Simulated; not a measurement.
# C₃H₂ClF with the probe Na+: a probe moved round a molecule

How does the energy of C₃H₂ClF (SMILES FC1C=C1Cl) with the probe Na+ change over two coordinates at once? A grid of runs gives the map.

Method: RKS PBE-D4/def2-SVP; program: unnamed code.

### 1 Where the work starts

7 atoms, charge 0, spin multiplicity 1.

Atoms are counted from 1 here; the program's logs count them from 0.

Bond lengths: F1–C2 1.383 Å, C2–C3 1.499 Å, C2–C4 1.471 Å, C2–H6 1.109 Å, C3–C4 1.320 Å, C3–H7 1.095 Å, C4–Cl5 1.698 Å. Angles: F1–C2–C3 119.0°, F1–C2–C4 119.6°, F1–C2–H6 108.8°, C3–C2–C4 52.8°, C3–C2–H6 123.2°, C4–C2–H6 123.8°, C2–C3–C4 62.5°, C2–C3–H7 146.0°, C4–C3–H7 151.4°, C2–C4–C3 64.7°, C2–C4–Cl5 146.6°, C3–C4–Cl5 148.6°.

Geometry (Å):

```csv
atom,x (Å),y (Å),z (Å)
F1,-0.65177,0.40254,1.70001
C2,-0.41210,-0.31844,0.54389
C3,0.92330,-0.19673,-0.12543
C4,-0.10450,0.39399,-0.70548
Cl5,-0.69812,1.35753,-1.97129
H6,-0.98555,-1.26682,0.58820
H7,1.99003,-0.44016,-0.07571
```

This geometry comes from a loose relaxation at PBE in a small basis, which is not shown.

### 2 The minimum at this level

Input file input.yaml:

```yaml
crystal:
  periodic: [false, false, false]
  atoms:
    - { symbol: F, position_ang: [-0.65177, 0.402537, 1.700012] }
    - { symbol: C, position_ang: [-0.412096, -0.318442, 0.543889] }
    - { symbol: C, position_ang: [0.923303, -0.196735, -0.125429] }
    - { symbol: C, position_ang: [-0.104497, 0.393994, -0.705476] }
    - { symbol: Cl, position_ang: [-0.698116, 1.357534, -1.971292] }
    - { symbol: H, position_ang: [-0.985554, -1.266823, 0.588204] }
    - { symbol: H, position_ang: [1.99003, -0.440165, -0.075708] }
basis:
  gaussian: { orbitals: def2-SVP }
hamiltonian:
  xc: pbe
  dispersion: d4
output:
  forces: true
relax:
  f_tol: 0.003
  max_steps: 120
```

Launch:

```bash
$ dft run input.yaml --threads 1 --pin off --max-ram 2560MiB --backend cpu --events-out ev --progress --plain --runs-dir out
```

The program printed:

```text
Warning: RAYON_NUM_THREADS=1 ignored (pool sized by the plan → 1); use --threads N
The last accepted step is kept in <dir> (removed where the run ends without a failure and the disk answers)
Engine: dft, aarch64-unknown-linux-gnu
Functional definition: PBE
  parameter kappa = 0.804
  parameter beta = 0.06672455060314922
  exchange = pbe_x(kappa = kappa, mu = beta*pi^2/3)
  correlation = pbe_c(beta = beta)
933 factors; their error is unknown
mean field evaluation 1: about -18353.2041 eV, gradient 5.3e1 eV
mean field evaluation 2: about -18336.6303 eV, gradient 9.2e1 eV
mean field evaluation 4: about -18359.9941 eV, gradient 1.5e1 eV
mean field evaluation 8: about -18360.5357 eV, gradient 2.4e-1 eV
mean field evaluation 16: about -18360.4704 eV, gradient 2.8e-4 eV
mean field -18360.47035450 eV, -674.7348403542 hartree, gradient 1.0e-5 eV, S^2 0.000000; 0 other end points of the search recorded, 0 dependent functions left out
the calculation of the forces begins
reference -18360.47037854 eV, -674.7348412376 hartree; 23, 23 occupied and 61, 61 virtual orbitals, 933 factors
relax step   1: F+E_penalty+E_count = -18360.60935305 eV  Δ(F+E_penalty+E_count) = +0.000e0 eV  max|allowed force component| = 1.638e-2 eV/Å  Δτ_max = 0.0000 Å  (28 SCF iters, accepted)
these checks for a lower state are left out or cut short: starts, cluster_reference, orbital_swaps, neighbouring_geometries, increment
933 factors; their error is unknown
mean field -18360.47036095 eV, -674.7348405911 hartree, gradient 2.1e-5 eV, S^2 0.000000; 0 other end points of the search recorded, 0 dependent functions left out
the calculation of the forces begins
reference -18360.47038498 eV, -674.7348414744 hartree; 23, 23 occupied and 61, 61 virtual orbitals, 933 factors
relax step   2: F+E_penalty+E_count = -18360.60936595 eV  Δ(F+E_penalty+E_count) = -1.290e-5 eV  max|allowed force component| = 1.308e-2 eV/Å  Δτ_max = 0.0013 Å  (33 SCF iters, accepted)
these checks for a lower state are left out or cut short: starts, cluster_reference, orbital_swaps, neighbouring_geometries, increment
933 factors; their error is unknown
mean field evaluation 32: about -18360.4704 eV, gradient 2.1e-5 eV
mean field -18360.47036305 eV, -674.7348406682 hartree, gradient 2.1e-5 eV, S^2 0.000000; 0 other end points of the search recorded, 0 dependent functions left out
the calculation of the forces begins
reference -18360.47038708 eV, -674.7348415515 hartree; 23, 23 occupied and 61, 61 virtual orbitals, 933 factors
relax step   3: F+E_penalty+E_count = -18360.60936916 eV  Δ(F+E_penalty+E_count) = -3.202e-6 eV  max|allowed force component| = 4.873e-3 eV/Å  Δτ_max = 0.0004 Å  (33 SCF iters, accepted)
these checks for a lower state are left out or cut short: starts, cluster_reference, orbital_swaps, neighbouring_geometries, increment
933 factors; their error is unknown
mean field -18360.47036402 eV, -674.7348407040 hartree, gradient 2.1e-5 eV, S^2 0.000000; 0 other end points of the search recorded, 0 dependent functions left out
the calculation of the forces begins
reference -18360.47038806 eV, -674.7348415873 hartree; 23, 23 occupied and 61, 61 virtual orbitals, 933 factors
relax step   4: F+E_penalty+E_count = -18360.60937000 eV  Δ(F+E_penalty+E_count) = -8.423e-7 eV  max|allowed force component| = 6.988e-4 eV/Å  Δτ_max = 0.0002 Å  (33 SCF iters, accepted)
933 factors; their error is unknown
mean field evaluation 64: about -18360.4704 eV, gradient 6.0e-5 eV
mean field -18360.47036402 eV, -674.7348407040 hartree, gradient 2.1e-5 eV, S^2 0.000000; 1 other end points of the search recorded, 0 dependent functions left out
the calculation of the forces begins
reference -18360.47038806 eV, -674.7348415873 hartree; 23, 23 occupied and 61, 61 virtual orbitals, 933 factors
Total energy: -18360.60939403 eV, -674.7399499627 hartree
Atom 0 at    -0.652823     0.403245     1.699375 Å, force     0.000321    -0.000347    -0.000197 eV/Å
Atom 1 at    -0.411711    -0.318974     0.543737 Å, force    -0.000285     0.000121     0.000081 eV/Å
Atom 2 at     0.923169    -0.197034    -0.125534 Å, force    -0.000629     0.000100     0.000536 eV/Å
Atom 3 at    -0.104607     0.393825    -0.705359 Å, force    -0.000039     0.000444    -0.000699 eV/Å
Atom 4 at    -0.697489     1.358153    -1.970792 Å, force     0.000290    -0.000308     0.000275 eV/Å
Atom 5 at    -0.985030    -1.267265     0.589203 Å, force    -0.000237    -0.000118     0.000248 eV/Å
Atom 6 at     1.989792    -0.440052    -0.076431 Å, force     0.000578     0.000108    -0.000244 eV/Å
Dipole moment:     0.188264    -0.205750    -0.214735 e Å
```

It took 11 s on 1 thread of Arm Neoverse V2, shared host; peak memory 0.15 GiB.

Relaxation path:

```csv
step,energy from step 1 (eV),largest force component (eV/Å)
1,0.0000,0.0164
2,0.0000,0.0131
3,0.0000,0.0049
4,0.0000,0.0007
```

Close pairs (by a distance rule), those that changed most:

```csv
bond,before (Å),after (Å),change (Å)
F1–C2,1.383,1.384,+0.000
C2–C3,1.499,1.498,-0.000
C3–H7,1.095,1.095,-0.000
C2–C4,1.471,1.471,-0.000
C2–H6,1.109,1.109,-0.000
C4–Cl5,1.698,1.698,-0.000
C3–C4,1.320,1.320,-0.000
```

### 3 Plan of the scan

The probe is moved over the plane through the molecule's long axis and the normal of its main plane (x and y are the axes of that plane, centred on the molecule).

- x of the probe's Na atom: 13 values from −5.58 to 5.58 Å
- z of the probe's Na atom: 11 values from −4.65 to 4.65 Å

Nothing else is relaxed (molecule and probe rigid). Energies count from molecule and probe far apart, each relaxed in its own basis (no counterpoise correction). Points are written as (first, second).

The probe Na+ moves over a plane: the plane through the molecule's long axis and the normal of its main plane. The molecule is turned into the frame of its main axes, as the inputs below show.

Below, 2 of the grid's runs; all are launched alike.

### 4 Grid point (2.79 Å, 1.86 Å)

Input file input.yaml:

```yaml
crystal:
  periodic: [false, false, false]
  atoms:
    - { symbol: F, position_ang: [1.668622, -0.807129, 0.255723] }
    - { symbol: C, position_ang: [0.823397, 0.015246, -0.46852] }
    - { symbol: C, position_ang: [0.197858, 1.195169, 0.210582] }
    - { symbol: C, position_ang: [-0.579092, 0.160941, -0.050869] }
    - { symbol: Cl, position_ang: [-2.110784, -0.564228, 0.053084] }
    - { symbol: H, position_ang: [1.157927, 0.028733, -1.525841] }
    - { symbol: H, position_ang: [0.360964, 2.192137, 0.633199] }
    - { symbol: Na, position_ang: [2.79, 0.0, 1.86] }
total_charge: 1
basis:
  gaussian: { orbitals: def2-SVP }
hamiltonian:
  xc: pbe
  dispersion: d4
output:
  forces: true
```

Launch:

```bash
$ dft run input.yaml --threads 1 --pin off --max-ram 2560MiB --backend cpu --events-out ev --progress --plain --runs-dir out
```

The program printed:

```text
Warning: RAYON_NUM_THREADS=1 ignored (pool sized by the plan → 1); use --threads N
[... 6 set-up lines as earlier in the session ...]
1108 factors; their error is unknown
mean field evaluation 1: about -22750.6263 eV, gradient 8.3e1 eV
mean field evaluation 2: about -22680.9892 eV, gradient 1.6e2 eV
mean field evaluation 4: about -22766.7761 eV, gradient 1.4e1 eV
mean field evaluation 8: about -22767.2068 eV, gradient 1.1e-1 eV
mean field evaluation 16: about -22767.1040 eV, gradient 3.7e-3 eV
mean field -22767.10402078 eV, -836.6756406662 hartree, gradient 2.4e-5 eV, S^2 0.000000; 0 other end points of the search recorded, 0 dependent functions left out
the calculation of the forces begins
reference -22767.10408481 eV, -836.6756430194 hartree; 28, 28 occupied and 71, 71 virtual orbitals, 1108 factors
Total energy: -22767.27344118 eV, -836.6818667513 hartree
Atom 0 at     1.668622    -0.807129     0.255723 Å, force     0.988400    -0.995762     0.867835 eV/Å
Atom 1 at     0.823397     0.015246    -0.468520 Å, force    -1.511909     1.437616    -1.339875 eV/Å
Atom 2 at     0.197858     1.195169     0.210582 Å, force     0.443905    -0.056370     0.222683 eV/Å
Atom 3 at    -0.579092     0.160941    -0.050869 Å, force    -0.568390    -0.559920     0.185418 eV/Å
Atom 4 at    -2.110784    -0.564228     0.053084 Å, force     0.514541     0.224156    -0.127068 eV/Å
Atom 5 at     1.157927     0.028733    -1.525841 Å, force     0.080206    -0.165124     0.109177 eV/Å
Atom 6 at     0.360964     2.192137     0.633199 Å, force    -0.092730     0.150654    -0.122180 eV/Å
Atom 7 at     2.790000     0.000000     1.860000 Å, force     0.145977    -0.035251     0.204010 eV/Å
Dipole moment:     1.908378     0.428967     1.120951 e Å
```

Wall time 4 s (1 thread of Arm Neoverse V2, shared host); peak memory 0.13 GiB.

On the map this point reads −22.9 kcal/mol.

### 5 Point (0.93 Å, −4.65 Å)

input.yaml: that of step 4 with these lines changed.

```diff
@@ -10,3 +10,3 @@
     - { symbol: H, position_ang: [0.360964, 2.192137, 0.633199] }
-    - { symbol: Na, position_ang: [2.79, 0.0, 1.86] }
+    - { symbol: Na, position_ang: [0.93, 0.0, -4.65] }
 total_charge: 1
```

Launch:

```bash
$ dft run input.yaml --threads 1 --pin off --max-ram 2560MiB --backend cpu --events-out ev --progress --plain --runs-dir out
```

The program printed:

```text
Warning: RAYON_NUM_THREADS=1 ignored (pool sized by the plan → 1); use --threads N
[... 6 set-up lines as earlier in the session ...]
1108 factors; their error is unknown
mean field evaluation 1: about -22749.2866 eV, gradient 8.3e1 eV
mean field evaluation 2: about -22499.8264 eV, gradient 2.4e2 eV
mean field evaluation 4: about -22762.3627 eV, gradient 4.3e1 eV
mean field evaluation 8: about -22766.2661 eV, gradient 1.7e-1 eV
mean field evaluation 16: about -22766.1646 eV, gradient 3.4e-3 eV
mean field -22766.16464764 eV, -836.6411193400 hartree, gradient 2.4e-5 eV, S^2 0.000000; 0 other end points of the search recorded, 0 dependent functions left out
the calculation of the forces begins
reference -22766.16472051 eV, -836.6411220179 hartree; 28, 28 occupied and 71, 71 virtual orbitals, 1108 factors
Total energy: -22766.35187519 eV, -836.6479998258 hartree
Atom 0 at     1.668622    -0.807129     0.255723 Å, force    -0.055253     0.122084    -0.380935 eV/Å
Atom 1 at     0.823397     0.015246    -0.468520 Å, force    -0.189922    -0.040956     0.884101 eV/Å
Atom 2 at     0.197858     1.195169     0.210582 Å, force     0.100537     0.014230    -0.199918 eV/Å
Atom 3 at    -0.579092     0.160941    -0.050869 Å, force    -0.231720    -0.095845    -0.112611 eV/Å
Atom 4 at    -2.110784    -0.564228     0.053084 Å, force     0.178718     0.046650    -0.018040 eV/Å
Atom 5 at     1.157927     0.028733    -1.525841 Å, force     0.171035    -0.008353    -0.346749 eV/Å
Atom 6 at     0.360964     2.192137     0.633199 Å, force     0.028716    -0.011581     0.056583 eV/Å
Atom 7 at     0.930000     0.000000    -4.650000 Å, force    -0.002109    -0.026229     0.117569 eV/Å
Dipole moment:     0.794650     0.440171    -3.604120 e Å
```

It took 3.2 s on 1 thread of Arm Neoverse V2, shared host; peak memory 0.13 GiB.

Energy on the map's scale: −1.6 kcal/mol.

### 6 All points together

109 points were computed, and 34 have no value (skipped by design, atoms too close, or no result). Energies in kcal/mol, from molecule and probe far apart, each relaxed in its own basis (no counterpoise correction):

| z of the probe's Na atom (Å) ↓, x of the probe's Na atom (Å) → | −5.58 | −4.65 | −3.72 | −2.79 | −1.86 | −0.93 | 0.00 | 0.93 | 1.86 | 2.79 | 3.72 | 4.65 | 5.58 |
| --- | --- | --- | --- | --- | --- | --- | --- | --- | --- | --- | --- | --- | --- |
| 4.65 | −0.8 | −1.6 | −2.6 | −3.6 | −4.2 | −4.7 | −5.1 | −5.5 | −5.4 | −4.7 | −3.7 | −2.8 | −2.1 |
| 3.72 | −1.7 | −3.6 | −6.1 | −8.1 | −9.4 | −10.2 | −11.2 | −11.9 | −11.5 | −9.5 | −6.8 | −4.5 | −3.0 |
| 2.79 | −3.3 | −7.0 | −11.1 | −13.0 | −13.9 | −15.4 | −17.1 | −19.2 | −20.4 | −17.8 | −12.4 | −7.4 | −4.2 |
| 1.86 | −5.1 | −10.1 | −10.7 | – | – | 18.4 | 13.1 | −4.0 | – | −22.9 | −19.1 | −11.1 | −5.7 |
| 0.93 | −6.5 | −10.7 | – | – | – | – | – | – | – | – | −22.0 | −13.8 | −6.8 |
| 0.00 | −6.9 | −10.0 | – | – | – | – | – | – | – | – | −20.7 | −13.9 | −6.8 |
| −0.93 | −6.2 | −10.5 | – | – | – | – | – | – | – | 12.7 | −17.0 | −11.2 | −5.5 |
| −1.86 | −4.6 | −9.4 | −10.9 | – | – | – | – | – | – | −1.3 | −11.9 | −7.2 | −3.7 |
| −2.79 | −2.6 | −5.9 | −9.6 | −10.9 | −10.4 | −8.7 | 2.2 | – | – | −5.2 | −6.4 | −3.8 | −2.2 |
| −3.72 | −1.1 | −2.6 | −4.5 | −5.9 | −6.3 | −5.9 | −5.0 | −2.7 | −3.6 | −3.9 | −2.7 | −1.7 | −1.2 |
| −4.65 | −0.3 | −0.8 | −1.4 | −1.9 | −1.9 | −1.8 | −1.7 | −1.6 | −1.5 | −1.2 | −0.9 | −0.7 | −0.5 |

On the same grid, largest force on an atom (eV/Å):

```csv
"z of the probe's Na atom (Å) ↓, x of the probe's Na atom (Å) →",−5.58,−4.65,−3.72,−2.79,−1.86,−0.93,0.00,0.93,1.86,2.79,3.72,4.65,5.58
4.65,0.26,0.29,0.31,0.31,0.29,0.25,0.26,0.34,0.45,0.50,0.48,0.42,0.36
3.72,0.36,0.45,0.52,0.55,0.47,0.35,0.44,0.57,0.81,0.88,0.77,0.60,0.47
2.79,0.50,0.67,0.84,0.91,0.71,0.56,0.61,1.09,1.52,1.54,1.26,0.89,0.61
1.86,0.66,0.95,1.28,–,–,6.13,5.78,3.55,–,2.48,1.89,1.25,0.77
0.93,0.80,1.21,–,–,–,–,–,–,–,–,2.43,1.52,0.89
0.00,0.86,1.31,–,–,–,–,–,–,–,–,2.42,1.54,0.91
−0.93,0.80,1.22,–,–,–,–,–,–,–,6.05,1.91,1.29,0.79
−1.86,0.67,0.96,1.29,–,–,–,–,–,–,2.12,1.39,0.95,0.63
−2.79,0.50,0.68,0.86,0.89,0.91,1.06,1.72,–,–,1.56,1.07,0.70,0.49
−3.72,0.36,0.45,0.52,0.55,0.61,0.74,1.11,1.47,1.50,1.19,0.80,0.54,0.40
−4.65,0.26,0.31,0.35,0.39,0.43,0.53,0.72,0.91,0.92,0.76,0.56,0.41,0.32
```

### 7 What came out

| quantity | value |
| --- | --- |
| lowest point | (2.79 Å, 1.86 Å) [nearest 1 F at 2.12 Å], −22.9 kcal/mol |
| highest computed point (blank points may lie higher) | (−0.93 Å, 1.86 Å), 41.3 kcal/mol above the lowest |
| largest force on an atom (eV/Å) | 0.25 at (−0.93 Å, 4.65 Å) to 6.13 at (−0.93 Å, 1.86 Å); 2.48 at the lowest point |
| time for the whole task | 7.7 min on 1 thread, shared host |

**Reading.** The lowest computed point is at (2.79 Å, 1.86 Å) [nearest 1 F at 2.12 Å], −22.9 kcal/mol from molecule and probe far apart, each relaxed in its own basis (no counterpoise correction). The grid is coarse, so the lowest point of the scanned range may lie between grid points; coordinates that were held can hide deeper minima. The highest computed point, (−0.93 Å, 1.86 Å) [nearest 1 C at 1.95 Å], lies 41.3 kcal/mol above the lowest. Between some neighbouring points the energy changes steeply, from close contacts of the rigid frames or a change of state; the map doesn't tell which. No counterpoise correction was made, so wells between separate parts tend to come out somewhat too deep.
